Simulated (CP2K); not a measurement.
# BGeH3O (SMILES [BH]1[O][GeH2]1): GFN2-xTB

What is the vertical ionisation energy of BGeH3O at GFN2-xTB? 

Program for the calculation: CP2K 2026.2.

5 further runs of the same task are left out: 2 that didn't finish, 3 set aside as unsound or not needed.

**1. The system as given**

The species is BGeH3O (6 atoms), meant as a singlet with charge 0. SMILES: `[BH]1[O][GeH2]1`. The shape comes from a force field and isn't a relaxed structure.

Bond lengths: B1–O2 1.412 Å, B1–Ge3 2.100 Å, O2–Ge3 1.763 Å, B1–H4 1.152 Å, Ge3–H5 1.571 Å, Ge3–H6 1.562 Å. Angles: B1–O2–Ge3 82.0°, O2–B1–Ge3 56.2°, B1–Ge3–O2 41.7°, O2–B1–H4 149.4°, Ge3–B1–H4 132.0°, B1–Ge3–H5 118.3°, B1–Ge3–H6 118.4°, O2–Ge3–H5 107.2°, O2–Ge3–H6 109.4°, H5–Ge3–H6 122.8°.

**2. A single-point energy at GFN2-xTB**

Contents of molecule.pdb:

```
HETATM    1 B    MOL A   1      -0.589  -1.172  -0.092  1.00  0.00           B
HETATM    2 O    MOL A   1       0.678  -0.868   0.451  1.00  0.00           O
HETATM    3 Ge   MOL A   1       0.161   0.780   0.099  1.00  0.00          GE
HETATM    4 H    MOL A   1      -1.222  -1.678  -0.911  1.00  0.00           H
HETATM    5 H    MOL A   1       1.102   1.330  -1.032  1.00  0.00           H
HETATM    6 H    MOL A   1      -0.088   1.544   1.438  1.00  0.00           H
END
```

Contents of qs.inp:

```
&GLOBAL
 PROJECT_NAME qs
 RUN_TYPE ENERGY
 PRINT_LEVEL MEDIUM
&END GLOBAL
&FORCE_EVAL
 METHOD QS
 &DFT
  &QS
   METHOD XTB
   EPS_DEFAULT 1.0E-10
   &XTB
    GFN_TYPE TBLITE
    &TBLITE
     METHOD GFN2
    &END TBLITE
    CHECK_ATOMIC_CHARGES F
   &END XTB
  &END QS
  &POISSON
   PERIODIC NONE
   POISSON_SOLVER ANALYTIC
  &END POISSON
  &SCF
   SCF_GUESS ATOMIC
   EPS_SCF 1.0E-06
   MAX_SCF 150
   ADDED_MOS 8
   &DIAGONALIZATION
    ALGORITHM STANDARD
   &END DIAGONALIZATION
   &MIXING
    METHOD DIRECT_P_MIXING
    ALPHA 0.4
   &END MIXING
  &END SCF
  &PRINT
   &MOMENTS
    PERIODIC F
    REFERENCE COM
    MAX_MOMENT 1
   &END MOMENTS
   &MO ON
    ENERGIES T
    OCCUPATION_NUMBERS T
    NDIGITS 6
    &EACH
     QS_SCF 0
    &END EACH
    ADD_LAST NUMERIC
   &END MO
   &HIRSHFELD OFF
   &END HIRSHFELD
  &END PRINT
 &END DFT
 &SUBSYS
  &CELL
   ABC 10.3 11.2 10.5
   PERIODIC NONE
  &END CELL
  &TOPOLOGY
   COORD_FILE_NAME molecule.pdb
   COORD_FILE_FORMAT PDB
   CONN_FILE_FORMAT OFF
   &CENTER_COORDINATES
   &END CENTER_COORDINATES
  &END TOPOLOGY
 &END SUBSYS
&END FORCE_EVAL
```

Launch:

```
$ OMP_NUM_THREADS=1 cp2k.psmp -i qs.inp -o qs.out
```

What it wrote:

```text
CP2K| version string:                                       CP2K version 2026.2
[...]
 GLOBAL| Method name                                                        CP2K
[...]
 GLOBAL| Run type                                                         ENERGY
[...]
                             - Atoms:                                          6
[...]
                             - Spherical basis functions:                     20
[...]
 Number of electrons:                                                         16
[...]
  *** SCF run converged in    19 steps ***
[...]
  Fermi energy:                                                -0.29822350861436
[...]
 TB_DIPOLE| Moment [Debye]         -1.83199127       0.34804964      -0.70589815
 TB_DIPOLE| Derivative [a.u.]       0.00000000       0.00000000       0.00000000
[...]
 ENERGY| Total FORCE_EVAL ( QS ) energy [hartree]             -8.714905542676380
[...]
```

It took 0.88 s on 1 thread of AMD EPYC 9R45 (Zen 5), shared host; peak memory 0.19 GiB.

**3. The doublet cation**

molecule.pdb is that of step 2.

Contents of job.inp:

```
&global
  project job
  run_type ENERGY
  print_level MEDIUM
&end global
&force_eval
  method QS
  &dft
    charge 1
    multiplicity 2
    unrestricted_kohn_sham T
    &qs
      method XTB
      eps_default 1.0E-10
      &xtb
        gfn_type TBLITE
        &tblite
          method GFN2
        &end tblite
        check_atomic_charges F
      &end xtb
    &end qs
    &poisson
      periodic NONE
      poisson_solver ANALYTIC
    &end poisson
    # SCF settings
    &scf
      scf_guess ATOMIC
      eps_scf 1.0E-06
      max_scf 150
      added_mos 8
      &diagonalization
        algorithm STANDARD
      &end diagonalization
      &mixing
        method DIRECT_P_MIXING
        alpha 0.4
      &end mixing
      &smear ON
        method FERMI_DIRAC
        electronic_temperature [K] 300
      &end smear
    &end scf
    # extra output
    &print
      &moments
        periodic F
        reference COM
        max_moment 1
      &end moments
      &mo ON
        energies T
        occupation_numbers T
        ndigits 6
        &each
          qs_scf 0
        &end each
        add_last NUMERIC
      &end mo
      &hirshfeld OFF
      &end hirshfeld
    &end print
  &end dft
  &subsys
    &cell
      abc 10.3 11.2 10.5
      periodic NONE
    &end cell
    &topology
      coord_file_name molecule.pdb
      coord_file_format PDB
      conn_file_format OFF
      &center_coordinates
      &end center_coordinates
    &end topology
  &end subsys
&end force_eval
```

Launch:

```
$ OMP_NUM_THREADS=1 cp2k.psmp -i job.inp > job.out 2>&1
```

What it wrote:

```text
CP2K| version string:                                       CP2K version 2026.2
[...]
 GLOBAL| Method name                                                        CP2K
[...]
 GLOBAL| Run type                                                         ENERGY
[...]
                             - Atoms:                                          6
[...]
                             - Spherical basis functions:                     20
[...]
 Number of electrons:                                                          8
[...]
  *** SCF run converged in    20 steps ***
[...]
  Fermi energy:                                                -0.60442884029992
[...]
 TB_DIPOLE| Moment [Debye]         -2.07618481      -0.33253506      -1.16646226
 TB_DIPOLE| Derivative [a.u.]       0.00000000       0.00000000       0.00000000
[...]
 ENERGY| Total FORCE_EVAL ( QS ) energy [hartree]             -8.244958870205771
[...]
```

It took 0.9 s on 1 thread of AMD EPYC 9R45 (Zen 5), shared host; peak memory 0.19 GiB.

**4. Outcome**

Level: GFN2-xTB.

| quantity | value |
| --- | --- |
| singlet BGeH3O: total energy | -8.71491 Eh |
| singlet BGeH3O: dipole moment (from atomic charges alone) | 1.99 D |
| singlet BGeH3O: HOMO energy | -9.30 eV |
| singlet BGeH3O: LUMO energy | -7.22 eV |
| singlet BGeH3O: HOMO–LUMO gap | 2.09 eV |
| doublet cation: total energy | -8.24496 Eh |
| doublet cation: HOMO energy (highest over α and β) | -16.60 eV |
| doublet cation: LUMO energy (lowest over α and β) | -16.30 eV |
| vertical ionisation energy (to the doublet cation) | 12.788 eV |

In words: The vertical ionisation energy comes to 12.79 eV (295 kcal/mol). xTB total energies overstate such differences by several eV unless an empirical shift is taken off; none is applied here. The dipole (singlet BGeH3O) comes from point charges on the atoms alone, without atomic dipoles, so it is partial.
